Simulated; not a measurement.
# CrB2Ru: a trial structure relaxed

Aim: relax a trial structure of CrB2Ru and see where it ends.

Computed with an electronic-structure code (DFT PBE, scalar-relativistic, plane waves, PAW, unless a step's input says otherwise).

1 further run of the same task is left out (it didn't finish).

### 1 Starting point

It takes space group P4mm (No. 99, tetragonal). The conventional cell has a = 3.135 Å, b = 3.135 Å, c = 4.637 Å, α = 90.00°, β = 90.00°, γ = 90.00°. Cr (site symmetry 4mm) is surrounded by 4 B at 1.85 Å. B (site symmetry 2mm) is surrounded by 2 Cr at 1.85 Å and 2 Ru at 2.00 Å. Around Ru (site symmetry 4mm) lie 4 B at 2.00 Å and 1 Cr at 2.24 Å.

Structure file:

```cif
data_structure
_symmetry_space_group_name_H-M 'P4mm'
_symmetry_Int_Tables_number 99
_cell_length_a 3.1352
_cell_length_b 3.1352
_cell_length_c 4.6371
_cell_angle_alpha 90.000
_cell_angle_beta 90.000
_cell_angle_gamma 90.000
_cell_volume 45.58
loop_
_atom_site_label
_atom_site_type_symbol
_atom_site_symmetry_multiplicity
_atom_site_Wyckoff_symbol
_atom_site_fract_x
_atom_site_fract_y
_atom_site_fract_z
_atom_site_occupancy
Cr1 Cr 1 b 0.50000 0.50000 0.38737 1
B1 B 2 c 0.50000 0.00000 0.17450 1
Ru1 Ru 1 b 0.50000 0.50000 0.90536 1
```

Recipe of the guess: random cell by space group and Wyckoff sites (P4mm, No. 99). The dimensions are guesses.

### 2 A first look at the guess

Contents of input.yaml:

```yaml
crystal:
  lattice:
    - [3.13517913, 0.0, 0.0]
    - [0.0, 3.13517913, 0.0]
    - [0.0, 0.0, 4.63710114]
  atoms:
    - { symbol: Cr, position: [0.5, 0.5, 0.38736813], spin: 3.0 }
    - { symbol: B, position: [0.5, 0.0, 0.17450385] }
    - { symbol: B, position: [0.0, 0.5, 0.17450385] }
    - { symbol: Ru, position: [0.5, 0.5, 0.90535999] }
basis:
  ecutwfc: 420
kpoints:
  mp_grid: { grid: [6, 6, 4] }
hamiltonian:
  xc: pbe
scf:
  occupations: { method: gaussian, width: 0.1 }
  lower_state_search: "off"
output:
  forces: true
  stress: true
  eigenvalues: true
  populations: true
magnetization:
  spin_polarized: true
```

Run with:

```bash
> dft run input.yaml --threads 1 --pin off --max-ram 2560MiB --backend cpu --events-out ev --progress --plain --runs-dir out
```

What it wrote, cut to the lines that bear on the results:

```text
[...]
SCF converged after 23 iterations
Magnetization: 0.3900 μB (18.1950 up, 17.8050 down)
Absolute magnetization: 0.4276 μB (∫|ρ↑−ρ↓|, with the PAW one-centre terms)
Spin contamination: 0.0083 ħ² per cell (⟨S²⟩ above its minimum at these occupations)
Per-site moments (μB) at R_I (Å): [(0.25636359653992913, 0.7641444802967245), (-0.000842747234198236, 0.7641444802967245), (-0.0008427472341981441, 0.7641444802967245), (0.02417302209597936, 0.8265412183430864)]
Free energy (F): -9563.408748 eV
[...]
E sigma→0 (E₀):  -9563.398916 eV
Entropy (-TS):   -0.019665 eV (-4.916 meV/atom)
Fermi energy:    13.960854 eV
[...]
--- Forces (eV/Å), atoms counted from 1 ---
  atom   1  Cr     0.00000000     0.00000000    10.69993383
  atom   2  B      0.00000000     0.00000000    -2.05787589
  atom   3  B      0.00000000     0.00000000    -2.05787589
  atom   4  Ru    -0.00000000     0.00000000    -6.58415460
[...]
--- Stress (GPa, compression-positive) ---
       29.195255       0.000000      -0.000000
        0.000000      29.195255       0.000000
        0.000000       0.000000      70.797149
  P = ⅓ Tr σ = 43.0626 GPa (430.626 kbar)
--- Band table (eV; the first three rows and the last of 60) ---
[... band rows left out ...]
[...]
--- Löwdin populations: 4 sites ---
  site symbol       q [e]    m [muB]
     0     Cr     13.6175     0.3538
     1      B      3.3297    -0.0027
     2      B      3.3297    -0.0027
     3     Ru     15.5974     0.0398
  spilling = 0.003492 (of n_electrons = 36.000000)
```

Run time: 15 s. Hardware: 1 thread of Arm Neoverse V2, shared host; peak memory 0.36 GiB.

Site by site:

```csv
atom,moment in the atom's sphere (μB),Löwdin electrons
Cr1,0.26,13.62
B2,0.00,3.33
B3,0.00,3.33
Ru4,0.02,15.60
```

The probe gives pressure 43.1 GPa, largest force 10.70 eV/Å, gap on this mesh none (metal). A cheap, loose relaxation comes first.

### 3 Coarse relaxation

Changes to input.yaml since step 2:

```diff
@@ -26 +26,6 @@
   spin_polarized: true
+relax:
+  adjacent_minimum: "off"
+  f_tol: 0.04
+  max_steps: 70
+  cell: { stress_tol: 0.4 }
```

Run with:

```bash
> dft run input.yaml --threads 1 --pin off --max-ram 2560MiB --backend cpu --events-out ev --progress --plain --runs-dir out
```

What it wrote:

```text
Warning: RAYON_NUM_THREADS=1 ignored (pool sized by the plan → 1); use --threads N
Engine: dft, aarch64-unknown-linux-gnu
Pseudopotentials: kind: paw
Pseudopotential: Cr, paw, valence charge 14, recommended cutoff 420 eV (normal), Cr.paw
Pseudopotential: B, paw, valence charge 3, recommended cutoff 420 eV (normal), B.paw
Pseudopotential: Ru, paw, valence charge 16, recommended cutoff 420 eV (normal), Ru.paw
Functional definition: PBE
  parameter kappa = 0.804
  parameter beta = 0.06672455060314922
  exchange = pbe_x(kappa = kappa, mu = beta*pi^2/3)
  correlation = pbe_c(beta = beta)
Crystal: 4 atoms, lattice volume = 45.580 Å³
Basis set: ecut = 420 eV, 919 PW (Γ), exchange–correlation on 48×48×64 points (8 copies of the dense FFT grid, shifted against one another)
Bands: 24, of which v1, the nominal top of the filled ones, is band 18 counted from 1 (17 counted from 0)
Symmetry: 8 space group operations
Space group: P4mm (ITA 99), of the structure as read, at distance tolerance 3.6e-5 Å
Magnetic group: BNS 99.163 (UNI 823), of the structure as read, at distance tolerance 3.6e-5 Å
k-points: 30 of 144 (time reversal used)
Non-local potential: Cr, projectors of the file, l = 0: 3, l = 1: 2, l = 2: 3, l = 3: 1
Non-local potential: B, projectors of the file, l = 0: 2, l = 1: 2, l = 2: 1
Non-local potential: Ru, projectors of the file, l = 0: 3, l = 1: 2, l = 2: 2, l = 3: 1
PAW form: soft (Blöchl's): semilocal exchange-correlation on the pseudo side does not see the compensation charge
PAW one-centre angular grid: Cr, 590 points (default); XC on 64 Gauss nodes
PAW one-centre angular grid: B, 110 points (default); XC on 64 Gauss nodes
PAW one-centre angular grid: Ru, 590 points (default); XC on 64 Gauss nodes
Initial density: superposition of atomic densities (chi_scale 0.1, normalization cell)
Starting moments: Σ|m| = 3 μB on 1 of 4 sites
Initial wavefunctions: pseudopotential atomic-orbital guess
Functional: x = pbe(κ = 0.804, μ = 0.2195149727645171), c = pbe(β = 0.06672455060314922)
SCF iter   1: F=—  HF=-9569.546434 eV  |F-HF|=—  |Δ(HF+E_count)|=         —  Δρ=1.61e-1 (↑1.61e-1 ↓9.05e-2)  dr2=3.33e1  dr2_m=2.05e0  M=1.209 μB ∫|m|=1.489 μB  β_m=0.30  ethr=3.10e-3  ⟨swp⟩=5.9  Hψ=6096  notcnv=0
preconditioner: auto → Kerker (q_TF=auto, 2.623 Å⁻¹)  [metal: Δε(μ)=0.010 eV  Ē_g=7.905 eV  σ=0.100 eV  W_gap=0.05  n_scr=14 (ndim 8)  ℏωp=24.6 eV  f_vac=0.000  D(μ)=3.64/eV (n_scr^D=36)]
spin=Collinear: Kerker preconditioning applied to the charge; magnetization (m = ρ↑ − ρ↓) channel mixes plain (no charge-response kernel on spin).
SCF iter   2: F=—  HF=-9564.839450 eV  |F-HF|=—  |Δ(HF+E_count)|=    4.71e0  Δρ=7.05e-2 (↑5.74e-2 ↓7.05e-2)  dr2=9.59e0  dr2_m=7.65e-1  M=1.881 μB ∫|m|=2.137 μB  β_m=0.30  ethr=3.10e-3  ⟨swp⟩=3.0  Hψ=3480  notcnv=0  defer=65
SCF iter   3: F=—  HF=-9563.603040 eV  |F-HF|=—  |Δ(HF+E_count)|=    1.24e0  Δρ=6.03e-2 (↑6.03e-2 ↓3.78e-2)  dr2=2.63e0  dr2_m=7.41e-1  M=1.941 μB ∫|m|=2.136 μB  β_m=0.30  ethr=3.10e-3  ⟨swp⟩=2.3  Hψ=2632  notcnv=0  defer=62
SCF iter   4: F=—  HF=-9563.284439 eV  |F-HF|=—  |Δ(HF+E_count)|=   3.19e-1  Δρ=4.37e-2 (↑3.58e-2 ↓4.37e-2)  dr2=8.17e-1  dr2_m=5.66e-1  M=1.999 μB ∫|m|=2.231 μB  β_m=0.30  ethr=3.10e-3  ⟨swp⟩=2.1  Hψ=2158  notcnv=0  defer=63
SCF iter   5: F=—  HF=-9563.202838 eV  |F-HF|=—  |Δ(HF+E_count)|=   8.16e-2  Δρ=3.32e-2 (↑3.20e-2 ↓3.32e-2)  dr2=5.40e-2  dr2_m=4.33e-1  M=1.848 μB ∫|m|=2.070 μB  β_m=0.30  ethr=2.27e-3  ⟨swp⟩=2.3  Hψ=2545  notcnv=0  defer=64
Mixer restart at iter 5: flushing history
spin-set hold released at iteration 5 (the charge has settled, or the pull on large starting moments outlasts its swing): the magnetisation degrees of freedom join the quasi-Newton model from the next iteration; the mixer history was flushed
SCF iter   6: F=—  HF=-9563.259165 eV  |F-HF|=—  |Δ(HF+E_count)|=   5.63e-2  Δρ=2.71e-2 (↑2.71e-2 ↓2.68e-2)  dr2=1.92e-2  dr2_m=2.99e-1  M=1.767 μB ∫|m|=1.972 μB  β_m=0.52  ethr=1.50e-4  ⟨swp⟩=2.1  Hψ=1937  notcnv=0  defer=63
SCF iter   7: F=—  HF=-9563.387080 eV  |F-HF|=—  |Δ(HF+E_count)|=   1.28e-1  Δρ=1.48e-2 (↑5.17e-3 ↓1.48e-2)  dr2=1.48e-1  dr2_m=3.13e-2  M=1.509 μB ∫|m|=1.648 μB  β_m=0.55  ethr=5.33e-5  ⟨swp⟩=2.4  Hψ=2707  notcnv=0  defer=63
SCF iter   8: F=—  HF=-9563.396983 eV  |F-HF|=—  |Δ(HF+E_count)|=   9.90e-3  Δρ=9.33e-3 (↑9.33e-3 ↓2.40e-3)  dr2=5.47e-2  dr2_m=9.47e-3  M=1.341 μB ∫|m|=1.438 μB  β_m=0.53  ethr=5.33e-5  ⟨swp⟩=2.7  Hψ=2840  notcnv=0  defer=60
SCF iter   9: F=—  HF=-9563.397499 eV  |F-HF|=—  |Δ(HF+E_count)|=   5.17e-4  Δρ=3.95e-3 (↑3.95e-3 ↓2.32e-3)  dr2=3.78e-3  dr2_m=3.65e-3  M=1.277 μB ∫|m|=1.364 μB  β_m=0.76  ethr=5.33e-5  ⟨swp⟩=1.6  Hψ=1907  notcnv=0  defer=57
SCF iter  10: F=—  HF=-9563.401844 eV  |F-HF|=—  |Δ(HF+E_count)|=   4.34e-3  Δρ=1.73e-3 (↑1.73e-3 ↓1.39e-3)  dr2=1.53e-4  dr2_m=9.93e-4  M=1.139 μB ∫|m|=1.207 μB  β_m=0.88  ethr=1.05e-5  ⟨swp⟩=2.4  Hψ=2323  notcnv=0  defer=58
SCF iter  11: F=—  HF=-9563.403557 eV  |F-HF|=—  |Δ(HF+E_count)|=   1.71e-3  Δρ=1.47e-3 (↑1.17e-3 ↓1.47e-3)  dr2=8.70e-5  dr2_m=7.05e-4  M=1.032 μB ∫|m|=1.094 μB  β_m=0.54  ethr=4.24e-7  ⟨swp⟩=2.5  Hψ=2673  notcnv=0  defer=56
SCF iter  12: F=—  HF=-9563.405636 eV  |F-HF|=—  |Δ(HF+E_count)|=   2.08e-3  Δρ=1.64e-3 (↑1.64e-3 ↓1.19e-3)  dr2=1.01e-3  dr2_m=6.49e-4  M=0.858 μB ∫|m|=0.917 μB  β_m=0.36  ethr=2.42e-7  ⟨swp⟩=3.0  Hψ=2937  notcnv=0  defer=57
SCF iter  13: F=—  HF=-9563.407236 eV  |F-HF|=—  |Δ(HF+E_count)|=   1.60e-3  Δρ=1.15e-3 (↑1.05e-3 ↓1.15e-3)  dr2=2.55e-4  dr2_m=3.81e-4  M=0.688 μB ∫|m|=0.744 μB  β_m=0.97  ethr=2.42e-7  ⟨swp⟩=3.0  Hψ=2925  notcnv=0  defer=55
SCF iter  14: F=—  HF=-9563.408557 eV  |F-HF|=—  |Δ(HF+E_count)|=   1.32e-3  Δρ=1.18e-3 (↑1.18e-3 ↓6.60e-4)  dr2=1.51e-3  dr2_m=1.05e-4  M=0.517 μB ∫|m|=0.564 μB  β_m=0.99  ethr=2.42e-7  ⟨swp⟩=3.1  Hψ=3081  notcnv=0  defer=54
SCF iter  15: F=—  HF=-9563.408604 eV  |F-HF|=—  |Δ(HF+E_count)|=   4.73e-5  Δρ=7.38e-4 (↑7.38e-4 ↓6.93e-4)  dr2=6.92e-5  dr2_m=1.83e-4  M=0.348 μB ∫|m|=0.384 μB  β_m=0.99  ethr=2.42e-7  ⟨swp⟩=3.1  Hψ=3128  notcnv=0  defer=53
SCF iter  16: F=—  HF=-9563.408582 eV  |F-HF|=—  |Δ(HF+E_count)|=   2.25e-5  Δρ=6.50e-4 (↑6.50e-4 ↓4.72e-4)  dr2=1.35e-4  dr2_m=1.06e-4  M=0.497 μB ∫|m|=0.542 μB  β_m=0.92  ethr=1.92e-7  ⟨swp⟩=3.0  Hψ=3019  notcnv=0  defer=53
SCF iter  17: F=—  HF=-9563.408805 eV  |F-HF|=—  |Δ(HF+E_count)|=   2.23e-4  Δρ=1.53e-4 (↑1.53e-4 ↓1.24e-4)  dr2=1.29e-5  dr2_m=5.07e-6  M=0.399 μB ∫|m|=0.437 μB  β_m=0.89  ethr=1.92e-7  ⟨swp⟩=2.9  Hψ=2773  notcnv=0  defer=54
SCF iter  18: F=—  HF=-9563.408736 eV  |F-HF|=—  |Δ(HF+E_count)|=   6.89e-5  Δρ=2.00e-4 (↑2.00e-4 ↓1.59e-4)  dr2=6.29e-6  dr2_m=1.09e-5  M=0.381 μB ∫|m|=0.418 μB  β_m=0.89  ethr=3.57e-8  ⟨swp⟩=2.0  Hψ=2401  notcnv=0  defer=54
SCF iter  19: F=—  HF=-9563.408742 eV  |F-HF|=—  |Δ(HF+E_count)|=   5.43e-6  Δρ=1.33e-4 (↑1.27e-4 ↓1.33e-4)  dr2=2.87e-6  dr2_m=5.79e-6  M=0.381 μB ∫|m|=0.418 μB  β_m=0.86  ethr=1.75e-8  ⟨swp⟩=2.5  Hψ=2278  notcnv=0  defer=54
SCF iter  20: F=—  HF=-9563.408747 eV  |F-HF|=—  |Δ(HF+E_count)|=   5.21e-6  Δρ=5.89e-5 (↑5.89e-5 ↓5.42e-5)  dr2=6.46e-7  dr2_m=1.10e-6  M=0.386 μB ∫|m|=0.423 μB  β_m=0.93  ethr=7.97e-9  ⟨swp⟩=2.3  Hψ=2179  notcnv=0  defer=54
iter 21 did not close the SCF: its close was put off for a magnetic moment that had not settled (scf_convergence_deferred on its scf_iter line)
SCF iter  21: F=-9563.408748 eV  HF=-9563.408748 eV  |F-HF|=6.04e-9  |Δ(HF+E_count)|=   1.19e-6  Δρ=6.27e-6 (↑6.27e-6 ↓5.73e-6)  dr2=4.73e-9  dr2_m=1.35e-8  M=0.389 μB ∫|m|=0.427 μB  β_m=0.96  ethr=2.78e-10  ⟨swp⟩=7.4  Hψ=7415  notcnv=0
iter 22 did not close the SCF: its close was put off for a magnetic moment that had not settled (scf_convergence_deferred on its scf_iter line)
SCF iter  22: F=-9563.408748 eV  HF=-9563.408748 eV  |F-HF|=8.44e-10  |Δ(HF+E_count)|=   1.56e-8  Δρ=1.66e-6 (↑1.66e-6 ↓7.77e-7)  dr2=1.68e-9  dr2_m=4.17e-10  M=0.390 μB ∫|m|=0.427 μB  β_m=0.98  ethr=1.31e-11  ⟨swp⟩=1.8  Hψ=4353  notcnv=0
SCF iter  23: F=-9563.408748 eV  HF=-9563.408748 eV  |F-HF|=2.76e-10  |Δ(HF+E_count)|=  7.40e-10  Δρ=4.91e-7 (↑4.70e-7 ↓4.91e-7)  dr2=3.67e-10  dr2_m=3.25e-11  M=0.390 μB ∫|m|=0.427 μB  ethr=4.66e-12  ⟨swp⟩=1.0  Hψ=3902  notcnv=0
SCF 1 converged in 23 iterations: F = -9563.408748 eV  dr2 = 3.67e-10
relax step   1: F+E_penalty+E_count = -9563.40874810 eV  Δ(F+E_penalty+E_count) = +0.000e0 eV  max|allowed force component| = 1.070e1 eV/Å  Δτ_max = 0.0000 Å  P = +43.063 GPa  Ω = 45.580 Å³  (23 SCF iters, dr2 threshold 1.00e-7 eV, accepted)
[... from here on, the SCF cycles and remarks between the steps are left out ...]
relax step   2: F+E_penalty+E_count = -9564.94179209 eV  Δ(F+E_penalty+E_count) = -1.533e0 eV  max|allowed force component| = 6.593e0 eV/Å  Δτ_max = 0.0634 Å  P = +17.096 GPa  Ω = 48.118 Å³  energy of the carried Pulay correction = -2.759e-3 eV  (23 SCF iters, dr2 threshold 4.00e-7 eV, accepted)
relax step   3: F+E_penalty+E_count = -9565.96284657 eV  Δ(F+E_penalty+E_count) = -1.021e0 eV  max|allowed force component| = 9.081e-1 eV/Å  Δτ_max = 0.1393 Å  P = -3.070 GPa  Ω = 49.627 Å³  energy of the carried Pulay correction = -4.330e-3 eV  (13 SCF iters, dr2 threshold 4.00e-7 eV, accepted)
relax step   4: F+E_penalty+E_count = -9566.25182951 eV  Δ(F+E_penalty+E_count) = -2.890e-1 eV  max|allowed force component| = 1.884e-1 eV/Å  Δτ_max = 0.0501 Å  P = -4.100 GPa  Ω = 47.330 Å³  energy of the carried Pulay correction = -1.919e-3 eV  (12 SCF iters, dr2 threshold 4.00e-7 eV, accepted)
relax step   5: F+E_penalty+E_count = -9566.30133785 eV  Δ(F+E_penalty+E_count) = -4.951e-2 eV  max|allowed force component| = 1.978e-1 eV/Å  Δτ_max = 0.0182 Å  P = -0.157 GPa  Ω = 45.175 Å³  energy of the carried Pulay correction = +4.547e-4 eV  (11 SCF iters, dr2 threshold 4.00e-7 eV, accepted)
relax step   6: F+E_penalty+E_count = -9566.30407055 eV  Δ(F+E_penalty+E_count) = -2.733e-3 eV  max|allowed force component| = 1.531e-1 eV/Å  Δτ_max = 0.0038 Å  P = +0.198 GPa  Ω = 45.010 Å³  energy of the carried Pulay correction = +6.406e-4 eV  (9 SCF iters, dr2 threshold 4.00e-7 eV, accepted)
relax step   7: F+E_penalty+E_count = -9566.30514324 eV  Δ(F+E_penalty+E_count) = -1.073e-3 eV  max|allowed force component| = 4.148e-2 eV/Å  Δτ_max = 0.0084 Å  P = -0.071 GPa  Ω = 44.929 Å³  energy of the carried Pulay correction = +7.326e-4 eV  (12 SCF iters, dr2 threshold 4.00e-7 eV, accepted)
relax step   8: F+E_penalty+E_count = -9566.30516289 eV  Δ(F+E_penalty+E_count) = -1.966e-5 eV  max|allowed force component| = 5.388e-3 eV/Å  Δτ_max = 0.0021 Å  P = -0.023 GPa  Ω = 44.968 Å³  energy of the carried Pulay correction = +6.882e-4 eV  (8 SCF iters, dr2 threshold 1.08e-7 eV, accepted)
relax step   9: F+E_penalty+E_count = -9566.33390403 eV  Δ(F+E_penalty+E_count) = -2.874e-2 eV  max|allowed force component| = 2.920e-2 eV/Å  Δτ_max = 0.0000 Å  P = +0.804 GPa  Ω = 44.968 Å³  stress off target by 2.42e0 GPa  SCF on the basis re-selected at this cell (its energy is not comparable with the rows above)  (9 SCF iters)
relax step  10: F+E_penalty+E_count = -9566.33669129 eV  Δ(F+E_penalty+E_count) = -2.787e-3 eV  max|allowed force component| = 1.097e-2 eV/Å  Δτ_max = 0.0015 Å  P = -0.150 GPa  Ω = 45.025 Å³  energy of the carried Pulay correction = -1.059e-4 eV  (10 SCF iters, dr2 threshold 4.00e-7 eV, accepted)
relax step  11: F+E_penalty+E_count = -9566.33678392 eV  Δ(F+E_penalty+E_count) = -9.263e-5 eV  max|allowed force component| = 1.104e-2 eV/Å  Δτ_max = 0.0000 Å  P = -0.151 GPa  Ω = 45.025 Å³  stress off target by 2.72e-1 GPa  SCF on the basis re-selected at this cell (its energy is not comparable with the rows above)  (4 SCF iters)
basis re-selected at this cell: Δ(F+E_penalty+E_count) = -9.263e-5 eV, ΔP = -0.001 GPa vs the last step (what re-selecting the basis moved, of the pressure what is left beyond the Pulay correction that the steps carried, after the strain that the cell walked since its last selection, with what the two solves' SCF thresholds leave and, on support functions, any second-order correction that the steps lacked; it is no measure of the basis error at this ecutwfc). The dense FFT grid was sized anew with the basis: this SCF ran on 20×20×40 points, the steps before it on 20×20×36, so part of this shift can come from that change (see relax.cell in the input reference). This SCF's stress stands 2.72e-1 GPa from its target on what of the cell is left free (relax.cell.stress_tol is 4.00e-1 GPa) and its largest allowed force component is 1.10e-2 eV/Å (relax.f_tol is 4.00e-2 eV/Å): within both
SCF converged after 4 iterations
Magnetization: 1.1940 μB (18.5970 up, 17.4030 down)
Absolute magnetization: 1.3649 μB (∫|ρ↑−ρ↓|, with the PAW one-centre terms)
Spin contamination: 0.0736 ħ² per cell (⟨S²⟩ above its minimum at these occupations)
Per-site moments (μB) at R_I (Å): [(1.0180047270622843, 0.8685329509415559), (-0.012428631709260798, 0.8414170236086143), (-0.01242863170926069, 0.8414170236086143), (-0.020380178426844045, 0.8709290922009135)]
Free energy (F): -9566.336784 eV
Harris-Foulkes:  -9566.336784 eV  (|F-HF|=1.40e-9)
Internal energy: -9566.323249 eV  (E = F + TS)
E sigma→0 (E₀):  -9566.330016 eV
Entropy (-TS):   -0.013535 eV (-3.384 meV/atom)
Fermi energy:    14.648756 eV
--- Per-component energies (eV) ---
  E_band       = -350.095458
  E_kinetic    = 953.747242
  E_local      = -3399.227085  (includes V_loc(G=0)·N_el)
  E_nonlocal   = 448.627494
  E_hartree    = 1304.073837
  E_xc         = -393.351425
  E_vxc        = -492.161248  (∫ρ·V_xc dr)
  E_paw        = -4814.691563  (= ΣΔE_a)
  E_vpaw       = -469.229081  (= ΣTr[D̂ρ^β])
  E_aug_tail   = 0.000139  (compensation charges beyond the density's cutoff)
  E_ewald      = -3665.501888
  E_smearing   = -0.013535  (= −TS)
  E_closure    = 0.000000  (closes the sum)
  Σ components = -9566.336784   (vs F -9566.336784, Δ=0.00e0)
--- Forces (eV/Å), atoms counted from 1 ---
  atom   1  Cr    -0.00000000    -0.00000000    -0.00346350
  atom   2  B     -0.00000000     0.00000000    -0.00379204
  atom   3  B      0.00000000    -0.00000000    -0.00379204
  atom   4  Ru     0.00000000     0.00000000     0.01103909
  max |Σ_I F_I| component: 8.49e-6 eV/Å
--- Stress (GPa, compression-positive) ---
       -0.271978       0.000000       0.000000
        0.000000      -0.271978      -0.000000
        0.000000      -0.000000       0.091824
  P = ⅓ Tr σ = -0.1507 GPa (-1.507 kbar)
--- Band table (eV; the first three rows and the last of 60) ---
  k-point 0 ↑: bands = ["-58.0030", "-57.3891", "-28.9697", "-28.7058", "-28.7058", "-28.0850", "-27.7874", "-27.7874", "2.1518", "8.9567", "10.1066", "10.5174", "10.5174", "10.5351", "12.1063", "12.2773", "14.7501", "14.9680", "14.9680", "15.0703", "15.0861", "16.8603", "16.8603", "21.2971"]
  k-point 1 ↑: bands = ["-58.0026", "-57.3895", "-28.9422", "-28.7055", "-28.7055", "-28.1154", "-27.7878", "-27.7878", "2.2602", "8.3876", "10.1103", "10.7050", "10.7050", "10.8890", "12.0951", "12.6590", "14.1123", "14.1123", "14.7765", "14.9250", "15.0577", "17.7231", "17.7231", "21.4611"]
  k-point 2 ↑: bands = ["-58.0022", "-57.3900", "-28.9125", "-28.7052", "-28.7052", "-28.1480", "-27.7881", "-27.7881", "2.3760", "7.9490", "10.1139", "10.9459", "10.9459", "11.2323", "12.0838", "12.7592", "13.4570", "13.4570", "14.8098", "15.0075", "15.0225", "18.3508", "18.3508", "21.6737"]
  k-point 29 ↓: bands = ["-57.9696", "-56.1529", "-28.4141", "-28.0623", "-28.0623", "-27.6699", "-27.5019", "-27.5019", "7.5769", "7.9981", "8.2111", "8.2111", "11.3016", "11.3016", "11.6678", "13.1446", "15.5875", "15.7906", "15.9081", "15.9081", "16.5945", "18.0578", "18.1778", "18.1778"]
--- Relaxed structure (9 steps of the walk, 9 accepted, 2 SCFs on fresh bases) ---
  F+E_penalty+E_count = -9566.33678392 eV   max|allowed force component| = 1.104e-2 eV/Å   (the final SCF, on the basis selected at the relaxed cell)
  cell:  # Å, volume = 45.0250 Å³
    - [2.884711191270072, -8.451797576496891e-35, -8.367279600731924e-33]
    - [-8.451797576496891e-35, 2.884711191270072, 0.0]
    - [-1.2375663452203685e-32, 0.0, 5.410645468135677]
  atoms:
    - { symbol: Cr, position: [0.5, 0.5, 0.4443007911652052] }
    - { symbol: B, position: [0.5, 2.0211760620334147e-68, 0.16080192639962176] }
    - { symbol: B, position: [-3.6473861845333375e-35, 0.5, 0.16080192639962176] }
    - { symbol: Ru, position: [0.5, 0.5, 0.8758311760355513] }
--- Löwdin populations: 4 sites ---
  site symbol       q [e]    m [muB]
     0     Cr     13.5617     1.2652
     1      B      3.3219    -0.0197
     2      B      3.3219    -0.0197
     3     Ru     15.6634    -0.0387
  spilling = 0.003640 (of n_electrons = 36.000000)
```

Run time: 94 s. Hardware: 1 thread of Arm Neoverse V2, shared host; peak memory 0.38 GiB.

The steps of the relaxation:

```
step  E - E(step 1) (eV/cell)  largest force component (eV/Å)  pressure (GPa)  volume (Å³)
   1                   0.0000                         10.6999           43.06        45.58
   2                  -1.5330                          6.5931           17.10        48.12
   3                  -2.5541                          0.9081           -3.07        49.63
   4                  -2.8431                          0.1884           -4.10        47.33
   5                  -2.8926                          0.1978           -0.16        45.17
   6                  -2.8953                          0.1531            0.20        45.01
   7                  -2.8964                          0.0415           -0.07        44.93
   8                  -2.8964                          0.0054           -0.02        44.97
   9                  -2.9252                          0.0292            0.80        44.97
  10                  -2.9279                          0.0110           -0.15        45.02
  11                  -2.9280                          0.0110           -0.15        45.02
```

Step 1 is the start. Steps 9, 11 each repeat the geometry before them on a plane-wave basis chosen anew, so the energy can jump there without any move.

|  | before | after | change |
| --- | --- | --- | --- |
| a (Å) | 3.135 | 2.885 | -8.0 % |
| b (Å) | 3.135 | 2.885 | -8.0 % |
| c (Å) | 4.637 | 5.411 | +16.7 % |
| volume (Å³/atom) | 11.39 | 11.26 | -1.2 % |
| shortest distance (Å) | 1.852 | 2.040 | +10.1 % |
| space group (0.01 Å) | P4mm | P4mm | same |

The run keeps the 8 symmetry operations of the start, so it could not have lowered the symmetry.

Site by site:

```csv
atom,moment in the atom's sphere (μB),Löwdin electrons
Cr1,1.02,13.56
B2,-0.01,3.32
B3,-0.01,3.32
Ru4,-0.02,15.66
```

(Continued in part 2 of 2.)
